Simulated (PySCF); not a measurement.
# TbF2+: ligand-field states, part 2 of 2

PySCF 2.14.0. Atoms count from 0. The steps go on from the part before.

## 6. Ligand-field states: state-averaged CASSCF (bond angle at 135°)

What the job is given:

```
{"job": {"kind": "lf", "basis": {"metal": "x2c-TZVPall", "ligand": "x2c-SVPall"}, "nevpt": false, "roots": {"7": 7, "5": 140, "3": 113, "1": 123}, "reuse": true}, "charge": 1, "metal": "Tb", "open_shell": "f8"}
Tb     0.000000     0.000000     0.000000
F      0.758861     0.000000     1.832053
F      0.758861     0.000000    -1.832053
```

Method: state-averaged CASSCF of the metal f shell, state-interaction spin-orbit coupling.

The program printed:

```text
basis functions 132, electrons 82, active (8e, 7o)
start from the orbitals of the previous structure
stage 1: DIIS on the effective Fock matrix, level shift 0.30
cycle   1  E = -11902.4195004688  dE = -1.190e+04  max|g| = 2.699e+01
cycle   2  E = -11903.4384293209  dE = -1.019e+00  max|g| = 4.056e-01
cycle   3  E = -11902.9294592120  dE =  5.090e-01  max|g| = 7.563e-01
cycle   4  E = -11902.5808395618  dE =  3.486e-01  max|g| = 1.062e+00
cycle   5  E = -11901.5898931063  dE =  9.909e-01  max|g| = 1.565e+00
cycle   6  E = -11902.4318262535  dE = -8.419e-01  max|g| = 1.106e+00
cycle   7  E = -11903.4007385949  dE = -9.689e-01  max|g| = 3.636e-01
cycle   8  E = -11903.3927450890  dE =  7.994e-03  max|g| = 3.637e-01
cycle   9  E = -11903.4278639753  dE = -3.512e-02  max|g| = 2.382e-01
cycle  10  E = -11903.4971964558  dE = -6.933e-02  max|g| = 1.283e-01
cycle  11  E = -11903.4976549613  dE = -4.585e-04  max|g| = 1.734e-01
cycle  12  E = -11903.3658060597  dE =  1.318e-01  max|g| = 3.714e-01
cycle  13  E = -11902.9500121403  dE =  4.158e-01  max|g| = 8.847e-01
cycle  14  E = -11902.1286343493  dE =  8.214e-01  max|g| = 1.362e+00
cycle  15  E = -11901.3821924030  dE =  7.464e-01  max|g| = 1.619e+00
stage 2: quasi-Newton rotations from the point of smallest gradient
cycle  17  E = -11903.5234682707  dE = -2.627e-02  max|g| = 1.110e-01
cycle  18  E = -11903.5285519582  dE = -5.084e-03  max|g| = 3.750e-02
cycle  19  E = -11903.5291422445  dE = -5.903e-04  max|g| = 3.738e-03
cycle  20  E = -11903.5291593110  dE = -1.707e-05  max|g| = 3.005e-03
cycle  21  E = -11903.5291631038  dE = -3.793e-06  max|g| = 3.378e-04
cycle  22  E = -11903.5291633551  dE = -2.513e-07  max|g| = 1.066e-04
cycle  23  E = -11903.5291633902  dE = -3.504e-08  max|g| = 2.277e-05
cycle  24  E = -11903.5291633936  dE = -3.445e-09  max|g| = 7.988e-06
converged average energy = -11903.5291633936

 mult deg   label        CASSCF/cm-1   NEVPT2/cm-1
   7   1   7B1                 0.0
   7   1   7A2                 0.6
   7   1   7A1              1279.9
   7   1   7B2              1293.9
   7   1   7B1              2286.9
   7   1   7A2              2949.2
   7   1   7B2              3419.7
   5   1   5A1             26082.4
   5   1   5B2             26090.0
   5   1   5A2             26884.9
   5   1   5B1             26959.3
   5   1   5A1             27160.5
   5   2   5L              29830.4
   5   2   5L              30021.4
   5   2   5L              30077.5
   5   1   5B2             30165.5
   5   1   5A1             30181.4
   5   1   5A2             30211.9
   5   1   5B2             30231.2
   5   1   5B1             30266.2
   5   1   5A2             30271.2
   5   1   5A1             30276.9
   5   1   5A2             30473.8
   5   2   5L              30474.3
   5   1   5A1             30475.2
   5   2   5G              30910.7
   5   1   5B1             31196.4
   5   1   5A2             31201.4
   5   1   5A1             31677.6
   5   1   5B2             31681.3
   5   1   5A2             32000.7
   5   1   5B1             32178.8
   5   1   5A1             32279.3
   5   2   5H              35892.7
   5   1   5A2             35893.8
   5   1   5A1             35895.0
   5   1   5B2             36122.5
   5   1   5A1             36163.8
   5   1   5B1             36211.3
   5   2   5H              36251.8
   5   1   5A2             36435.4
   5   1   5B2             36438.1
   5   1   5B1             40439.7
   5   1   5A2             40443.4
   5   1   5A1             40691.9
   5   1   5B1             40707.4
   5   1   5A2             40908.8
   5   1   5B2             40960.2
   5   1   5A1             40971.7
   5   1   5B1             41197.5
   5   1   5A2             41199.5
   5   1   5B2             41278.3
   5   1   5A1             41279.8
   5   1   5B2             41444.9
   5   1   5A1             41469.2
   5   1   5B1             41477.3
   5   1   5A2             41477.4
   5   1   5B2             41837.1
   5   1   5A1             41837.1
   5   1   5B1             41903.9

spin-orbit levels / cm-1
      0.00  x2  7B1 0.48 7A2 0.48
    453.42  x2  7B1 0.37 7A2 0.37 7A1 0.11
    927.47  x2  7B1 0.28 7A2 0.28 7A1 0.18
   1418.05  x1  7B1 0.38 7B2 0.23 7A1 0.21
   1418.58  x1  7A2 0.38 7A1 0.23 7B2 0.21
   1898.50  x1  7B2 0.43 7B1 0.21 7A2 0.12
   1919.08  x1  7A1 0.44 7B1 0.15 7B1 0.13
   2250.75  x1  7B1 0.38 7A1 0.17 7B2 0.17
   2548.80  x1  7A2 0.30 7A1 0.18 7B2 0.16
   2668.19  x1  7B2 0.25 7A2 0.23 7B1 0.21
   2847.43  x2  7A1 0.37 7B2 0.37 7A2 0.11
   3111.20  x1  7A2 0.25 7B2 0.18 7A1 0.17
   3111.22  x1  7B1 0.25 7A1 0.18 7B2 0.18
   3372.17  x1  7A2 0.48 7B1 0.23 7B2 0.10
   3372.76  x1  7B1 0.48 7B1 0.23 7A1 0.09
   3591.66  x1  7B1 0.26 7B1 0.25 7A2 0.18
   3680.43  x1  7A2 0.30 7B1 0.21 7A2 0.19
   3818.58  x1  7B2 0.20 7A2 0.20 7A2 0.18
   3823.49  x1  7B1 0.23 7A2 0.20 7B2 0.17
   3824.30  x1  7A2 0.22 7B2 0.21 7A1 0.18
   4590.38  x1  7B1 0.28 7A2 0.28 7B2 0.12
   4666.13  x1  7B1 0.27 7B2 0.19 7B1 0.15
   4726.68  x1  7A1 0.20 7A2 0.18 7A2 0.18
   4936.11  x1  7B1 0.37 7A1 0.24 7B2 0.18
   4942.25  x1  7B1 0.38 7B2 0.23 7B2 0.17
   5169.50  x1  7B1 0.21 7B1 0.20 7A2 0.19
   5173.22  x1  7B2 0.28 7B2 0.27 7A2 0.15
   5175.29  x1  7B2 0.29 7A1 0.25 7A2 0.15
   5192.71  x1  7A2 0.35 7B2 0.21 7B1 0.19
   5220.43  x1  7A2 0.27 7B1 0.21 7A2 0.18
```

Wall time 24 s (1 thread of Intel Xeon Platinum 8259CL at 2.50GHz, shared host); peak memory 0.66 GiB.

Warnings kept with the result: spin Hamiltonian not valid, low-lying orbital states.

Key values:

| quantity | value |
| --- | --- |
| spin-orbit constant ζ | 1733 cm⁻¹ |

Powder susceptibility:

| T (K) | χT (cm³ K/mol) | μ(eff) |
| --- | --- | --- |
| 2 | 10.078 | 8.98 |
| 20 | 10.181 | 9.02 |
| 100 | 10.631 | 9.22 |
| 300 | 11.281 | 9.50 |

## 7. Ligand-field states: state-averaged CASSCF (bond angle at 120°)

The job, as its differences from that of step 6:

```diff
@@ -2,3 +2,3 @@
 Tb     0.000000     0.000000     0.000000
-F      0.758861     0.000000     1.832053
-F      0.758861     0.000000    -1.832053
+F      0.991500     0.000000     1.717328
+F      0.991500     0.000000    -1.717328
```

Level: state-averaged CASSCF of the metal f shell, state-interaction spin-orbit coupling.

The program printed:

```text
basis functions 132, electrons 82, active (8e, 7o)
start from the orbitals of the previous structure
stage 1: DIIS on the effective Fock matrix, level shift 0.30
cycle   1  E = -11902.4181987366  dE = -1.190e+04  max|g| = 2.873e+01
cycle   2  E = -11903.4415499882  dE = -1.023e+00  max|g| = 3.776e-01
cycle   3  E = -11903.0303854960  dE =  4.112e-01  max|g| = 7.056e-01
cycle   4  E = -11902.8777577675  dE =  1.526e-01  max|g| = 8.708e-01
cycle   5  E = -11903.0367965788  dE = -1.590e-01  max|g| = 7.295e-01
cycle   6  E = -11903.3980195614  dE = -3.612e-01  max|g| = 2.737e-01
cycle   7  E = -11903.2411103801  dE =  1.569e-01  max|g| = 4.803e-01
cycle   8  E = -11903.2339513264  dE =  7.159e-03  max|g| = 4.317e-01
cycle   9  E = -11903.3083522885  dE = -7.440e-02  max|g| = 3.414e-01
cycle  10  E = -11903.4583347441  dE = -1.500e-01  max|g| = 1.475e-01
cycle  11  E = -11903.5051300697  dE = -4.680e-02  max|g| = 1.435e-01
cycle  12  E = -11903.5057290083  dE = -5.989e-04  max|g| = 1.381e-01
cycle  13  E = -11903.5037423759  dE =  1.987e-03  max|g| = 1.507e-01
cycle  14  E = -11903.4628388497  dE =  4.090e-02  max|g| = 1.421e-01
cycle  15  E = -11902.9319413014  dE =  5.309e-01  max|g| = 7.322e-01
stage 2: quasi-Newton rotations from the point of smallest gradient
cycle  17  E = -11903.5193931939  dE = -1.366e-02  max|g| = 1.671e-01
cycle  18  E = -11903.5319282246  dE = -1.254e-02  max|g| = 1.860e-02
cycle  19  E = -11903.5320418268  dE = -1.136e-04  max|g| = 3.896e-03
cycle  20  E = -11903.5320582261  dE = -1.640e-05  max|g| = 1.436e-03
cycle  21  E = -11903.5320596818  dE = -1.456e-06  max|g| = 2.235e-04
cycle  22  E = -11903.5320598462  dE = -1.644e-07  max|g| = 8.786e-05
cycle  23  E = -11903.5320598648  dE = -1.859e-08  max|g| = 2.816e-05
cycle  24  E = -11903.5320598671  dE = -2.323e-09  max|g| = 8.523e-06
converged average energy = -11903.5320598671

 mult deg   label        CASSCF/cm-1   NEVPT2/cm-1
   7   1   7B1                 0.0
   7   1   7A2                 2.8
   7   1   7A1              1107.3
   7   1   7B2              1113.3
   7   1   7B1              1608.4
   7   1   7B2              2506.5
   7   1   7A2              2576.6
   5   1   5A1             25878.0
   5   1   5B2             25899.4
   5   1   5A2             26463.4
   5   1   5B1             26605.9
   5   1   5A1             26769.6
   5   2   5L              29653.4
   5   1   5B1             29718.9
   5   1   5A2             29721.9
   5   1   5A1             29778.6
   5   1   5B1             29791.4
   5   1   5B2             29815.7
   5   1   5A1             29822.5
   5   1   5A2             29919.3
   5   1   5B1             29940.6
   5   1   5B2             29966.2
   5   1   5A2             30066.0
   5   1   5A1             30088.1
   5   1   5B2             30108.0
   5   1   5A1             30114.1
   5   1   5B1             30138.2
   5   1   5A2             30147.0
   5   2   5G              30724.3
   5   1   5B1             31037.9
   5   1   5A2             31046.7
   5   1   5A1             31319.2
   5   1   5B2             31361.7
   5   1   5A2             31506.0
   5   1   5B1             31792.0
   5   1   5A1             31808.7
   5   1   5B2             35656.2
   5   1   5A1             35671.3
   5   1   5B1             35715.3
   5   1   5A2             35727.1
   5   1   5B1             35792.1
   5   1   5B2             35842.0
   5   1   5A1             35964.1
   5   2   5H              35969.6
   5   1   5A2             36115.5
   5   1   5B2             36127.4
   5   1   5B1             40316.7
   5   1   5A2             40331.5
   5   1   5A1             40468.8
   5   1   5B1             40490.6
   5   1   5B2             40682.1
   5   1   5A1             40734.8
   5   1   5A2             40742.0
   5   1   5B1             40783.4
   5   1   5A2             40792.0
   5   1   5B2             40906.4
   5   1   5A1             40908.0
   5   1   5B2             41057.3
   5   1   5A1             41117.9
   5   1   5B1             41173.9

spin-orbit levels / cm-1
      0.00  x2  7B1 0.48 7A2 0.48
    414.02  x2  7B1 0.36 7A2 0.36 7A1 0.12
    827.26  x1  7B1 0.26 7A2 0.24 7B2 0.20
    827.42  x1  7A2 0.26 7B1 0.24 7A1 0.20
   1214.22  x1  7B2 0.28 7B1 0.28 7A1 0.17
   1223.34  x1  7A2 0.30 7A1 0.24 7B2 0.21
   1492.09  x1  7B2 0.37 7B1 0.36 7B2 0.09
   1607.77  x1  7A1 0.39 7B1 0.22 7A2 0.11
   1699.27  x1  7B1 0.40 7A1 0.19 7B2 0.16
   2214.94  x1  7A2 0.33 7B2 0.30 7A1 0.10
   2217.89  x1  7B2 0.33 7A2 0.30 7B1 0.09
   2717.82  x1  7B2 0.36 7A1 0.35 7B1 0.14
   2717.98  x1  7B2 0.36 7A1 0.35 7A2 0.14
   2890.06  x1  7A2 0.33 7B1 0.22 7B2 0.14
   2890.33  x1  7B1 0.32 7B1 0.22 7B2 0.14
   3079.77  x1  7A2 0.42 7B1 0.26 7B2 0.09
   3080.54  x1  7B1 0.46 7B1 0.28 7B2 0.09
   3246.54  x1  7B1 0.29 7B1 0.21 7A1 0.17
   3374.23  x1  7A2 0.32 7B2 0.24 7A2 0.17
   3471.95  x1  7A2 0.20 7A2 0.20 7B2 0.18
   3587.98  x1  7B2 0.23 7B1 0.22 7A2 0.17
   3635.65  x1  7A2 0.25 7B2 0.19 7A1 0.15
   4354.02  x1  7A1 0.23 7B1 0.22 7A2 0.19
   4381.36  x1  7B1 0.26 7B1 0.18 7B2 0.16
   4480.44  x1  7A1 0.20 7A2 0.19 7B2 0.16
   4502.08  x1  7B1 0.42 7A1 0.20 7A2 0.15
   4554.87  x1  7B1 0.39 7B2 0.19 7B1 0.15
   4721.89  x1  7B2 0.35 7A1 0.21 7B1 0.12
   4753.20  x1  7B2 0.29 7B2 0.23 7A2 0.16
   4775.91  x1  7A2 0.28 7A1 0.21 7B1 0.14
```

It took 24 s on 1 thread of Intel Xeon Platinum 8259CL at 2.50GHz, shared host; peak memory 0.66 GiB.

Warnings kept with the result: spin Hamiltonian not valid, low-lying orbital states.

From this job:

| quantity | value |
| --- | --- |
| spin-orbit constant ζ | 1732 cm⁻¹ |

Powder susceptibility:

| T (K) | χT (cm³ K/mol) | μ(eff) |
| --- | --- | --- |
| 2 | 10.077 | 8.98 |
| 20 | 10.189 | 9.03 |
| 100 | 10.677 | 9.24 |
| 300 | 11.328 | 9.52 |

## 8. The runs side by side

From the CASSCF states (cm⁻¹; the spread is that of the fitted one-electron ligand-field levels):

| step | setting | ground state | next state | orbital spread | ζ | μ(eff), 300 K |
| --- | --- | --- | --- | --- | --- | --- |
| 3 | bond angle at 170 | 7B1 | 7A2 at 0 | 5138 | 1734 | 9.48 |
| 4 | bond angle at 160 | 7B1 | 7A2 at 0 | 4763 | 1734 | 9.48 |
| 5 | bond angle at 150 | 7B1 | 7A2 at 0 | 4219 | 1733 | 9.48 |
| 6 | bond angle at 135 | 7B1 | 7A2 at 1 | 3267 | 1733 | 9.50 |
| 7 | bond angle at 120 | 7B1 | 7A2 at 3 | 2558 | 1732 | 9.52 |

## 9. What came out

What follows sums up all 2 parts.

| quantity | value |
| --- | --- |
| spin-orbit constant ζ (step 3, state-averaged CASSCF (bond angle at 170°)) | 1734 cm⁻¹ |
| ground multiplicity, μ(eff) at 300 K (step 3, 2 donors at 1.98 Å) | 7, 9.48 μB |
| ground multiplicity, μ(eff) at 300 K (step 4, 2 donors at 1.98 Å) | 7, 9.48 μB |
| ground multiplicity, μ(eff) at 300 K (step 5, 2 donors at 1.98 Å) | 7, 9.48 μB |
| ground multiplicity, μ(eff) at 300 K (step 6, 2 donors at 1.98 Å) | 7, 9.50 μB |
| ground multiplicity, μ(eff) at 300 K (step 7, 2 donors at 1.98 Å) | 7, 9.52 μB |
| runs | 1 failed, 0 ended on unsound input |

**Reading.** In step 3, χT goes from 10.08 at 2 K to 11.23 cm³ K/mol at 300 K, as higher levels fill or mix in. The spread of the ligand-field levels runs from 2558 cm⁻¹ (bond angle at 120) to 5138 cm⁻¹ (bond angle at 170); μ(eff) at 300 K: 9.48 to 9.52 μB.
